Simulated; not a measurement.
## Molecular dynamics of K

Input:

```yaml
crystal:
  lattice:
    - [10.958833, 0.0, 0.0]
    - [0.0, 10.958833, 0.0]
    - [0.0, 0.0, 10.958833]
  atoms:
    - { symbol: K, position: [0.026662, 0.10954615, -0.07564609] }
    - { symbol: K, position: [0.51764498, -0.04478847, 0.03435689] }
    - { symbol: K, position: [0.07660166, 0.53580752, -0.05229903] }
    - { symbol: K, position: [0.04714878, -0.02250377, 0.39911748] }
    - { symbol: K, position: [0.29682091, 0.23309576, 0.23757887] }
    - { symbol: K, position: [0.55319793, 0.43944207, -0.01160032] }
    - { symbol: K, position: [0.6159677, 0.03607252, 0.48509196] }
    - { symbol: K, position: [0.79495273, 0.35889899, 0.26057018] }
    - { symbol: K, position: [0.16132557, 0.51961791, 0.53134045] }
    - { symbol: K, position: [0.28931695, 0.781413, 0.22830361] }
    - { symbol: K, position: [0.26675412, 0.20390954, 0.70932989] }
    - { symbol: K, position: [0.57907125, 0.52965825, 0.50939432] }
    - { symbol: K, position: [0.76367268, 0.7711402, 0.23153056] }
    - { symbol: K, position: [0.85192911, 0.29727192, 0.62819581] }
    - { symbol: K, position: [0.3481977, 0.86599267, 0.69768771] }
    - { symbol: K, position: [0.83488717, 0.77211989, 0.70212655] }
basis:
  ecutwfc: 420.0
kpoints:
  mp_grid: { grid: [1, 1, 1] }
hamiltonian:
  xc: pbe
  dispersion: d3bj
scf:
  occupations: { method: fermi_dirac, width: 0.1 }
  lower_state_search: "off"
md:
  timestep: 3.0
  n_steps: 300
  ensemble: npt_langevin
  temperature: 630.0
  initial_velocities: maxwell_boltzmann
  seed: 495537
  friction: 0.02
  pressure: 0.0
  fix_cell: [shape]
```

Run as:

```bash
$ dft run input.yaml --threads 2 --pin off --max-ram 5120MiB --backend cpu --events-out ev --progress --plain --runs-dir out
```

It goes on from the last frame of an earlier run, with new velocities.

Output, in part (step lines):

```
md step     0: t =     0.00 fs  T =   590.6 K  F+E_penalty+E_count = -24603.96384286 eV  E_kin = 1.221507 eV  conserved = -24603.13226465 eV  P_inst = -0.0701 GPa  V = 1316.1122 Å³  selection 1  (9 SCF iters)
md step     1: t =     3.00 fs  T =   620.6 K  F+E_penalty+E_count = -24603.98813621 eV  E_kin = 1.283549 eV  conserved = -24603.13233140 eV  P_inst = -0.0705 GPa  V = 1316.3065 Å³  selection 1  (6 SCF iters)
md step     2: t =     6.00 fs  T =   636.3 K  F+E_penalty+E_count = -24604.01504346 eV  E_kin = 1.315945 eV  conserved = -24603.13237130 eV  P_inst = -0.0747 GPa  V = 1316.8771 Å³  selection 1  (6 SCF iters)
md step     3: t =     9.00 fs  T =   683.4 K  F+E_penalty+E_count = -24604.03848534 eV  E_kin = 1.413299 eV  conserved = -24603.13236140 eV  P_inst = -0.0726 GPa  V = 1317.3096 Å³  selection 1  (6 SCF iters)
md step     4: t =    12.00 fs  T =   691.2 K  F+E_penalty+E_count = -24604.05570684 eV  E_kin = 1.429590 eV  conserved = -24603.13233711 eV  P_inst = -0.0738 GPa  V = 1316.6673 Å³  selection 1  (6 SCF iters)
md step     5: t =    15.00 fs  T =   654.1 K  F+E_penalty+E_count = -24604.06909397 eV  E_kin = 1.352792 eV  conserved = -24603.13228483 eV  P_inst = -0.0795 GPa  V = 1315.0254 Å³  selection 1  (5 SCF iters)
md step     6: t =    18.00 fs  T =   647.4 K  F+E_penalty+E_count = -24604.08274636 eV  E_kin = 1.338856 eV  conserved = -24603.13229424 eV  P_inst = -0.0788 GPa  V = 1313.0111 Å³  selection 1  (5 SCF iters)
md step     7: t =    21.00 fs  T =   660.7 K  F+E_penalty+E_count = -24604.09633152 eV  E_kin = 1.366427 eV  conserved = -24603.13232446 eV  P_inst = -0.0738 GPa  V = 1310.6796 Å³  selection 1  (5 SCF iters)
[... lines left out ...]
```

The steps, from the saved trajectory:

| time (fs) | T (K) | potential energy less start (eV) | conserved less start (meV/atom) | P (GPa) | volume (Å³) |
| --- | --- | --- | --- | --- | --- |
| 0.0 | 591 | 0.000 | 0.00 | -0.1 | 1316.1 |
| 30.0 | 663 | -0.148 | -0.01 | -0.1 | 1305.3 |
| 60.0 | 650 | -0.161 | 0.00 | 0.0 | 1291.1 |
| 90.0 | 435 | -0.280 | 0.00 | -0.1 | 1290.0 |
| 120.0 | 658 | -0.441 | 0.00 | 0.0 | 1279.6 |
| 150.0 | 721 | -0.480 | 0.00 | 0.1 | 1246.2 |
| 180.0 | 774 | -0.490 | -0.01 | 0.2 | 1205.3 |
| 210.0 | 438 | -0.443 | 0.00 | 0.2 | 1177.9 |
| 240.0 | 531 | -0.371 | 0.00 | 0.2 | 1173.7 |
| 270.0 | 704 | -0.314 | 0.00 | 0.2 | 1176.7 |
| 300.0 | 629 | -0.439 | -0.01 | 0.2 | 1179.7 |
| 330.0 | 588 | -0.490 | 0.00 | 0.2 | 1170.8 |
| 360.0 | 402 | -0.344 | 0.00 | 0.3 | 1150.2 |
| 390.0 | 534 | -0.303 | 0.00 | 0.4 | 1131.3 |
| 420.0 | 637 | -0.397 | 0.00 | 0.4 | 1122.0 |
| 450.0 | 461 | -0.388 | 0.00 | 0.3 | 1130.3 |
| 480.0 | 456 | -0.368 | 0.00 | 0.2 | 1163.1 |
| 510.0 | 699 | -0.439 | 0.00 | 0.1 | 1205.6 |
| 540.0 | 456 | -0.441 | 0.00 | 0.0 | 1231.9 |
| 570.0 | 581 | -0.377 | 0.00 | 0.0 | 1236.1 |
| 600.0 | 650 | -0.328 | 0.00 | 0.1 | 1232.4 |
| 630.0 | 637 | -0.283 | 0.00 | 0.0 | 1242.2 |
| 660.0 | 759 | -0.134 | -0.01 | 0.1 | 1232.6 |
| 690.0 | 808 | 0.048 | -0.01 | 0.2 | 1217.0 |
| 720.0 | 567 | 0.240 | -0.01 | 0.2 | 1223.7 |
| 750.0 | 522 | 0.153 | 0.00 | 0.2 | 1228.3 |
| 780.0 | 671 | 0.059 | -0.01 | 0.2 | 1223.4 |
| 810.0 | 965 | 0.023 | -0.02 | 0.3 | 1210.4 |
| 840.0 | 656 | 0.029 | -0.01 | 0.3 | 1200.1 |
| 870.0 | 688 | -0.147 | -0.01 | 0.2 | 1203.7 |
| 900.0 | 751 | -0.323 | 0.00 | 0.2 | 1204.1 |

The run went to its last step. The conserved energy stayed within 0.021 meV per atom of its start (net change 0.0029 meV per atom), so the integration is sound. A run of 0.9 ps of so small a system gives no equilibrium averages. Limits of this set-up: coarse k mesh. The cell's volume went from 1316 to 1204 Å³.

Mean squared displacements from the first frame to the last, about the centre of mass, the cell's change included: K 0.95 Å².

Last frame:

```xyz
16
Lattice="10.6385 0.0000 0.0000 0.0000 10.6385 0.0000 0.0000 0.0000 10.6385" Properties=species:S:1:pos:R:3
K -0.822 -0.492 0.138
K 5.804 0.357 -0.132
K 0.162 4.757 -0.451
K 0.411 -0.356 4.569
K 2.601 2.971 3.131
K 6.439 4.502 -0.219
K 5.993 0.456 4.842
K 9.179 3.038 3.002
K 0.929 5.725 5.539
K 3.740 7.308 2.184
K 2.462 2.554 8.157
K 5.896 5.465 5.161
K 8.511 7.357 2.862
K 9.058 3.081 7.245
K 3.224 8.058 8.154
K 8.801 8.149 6.894
```

The run took 18 min on 2 threads of Arm Neoverse V1, on a shared host, peak memory 0.87 GiB.
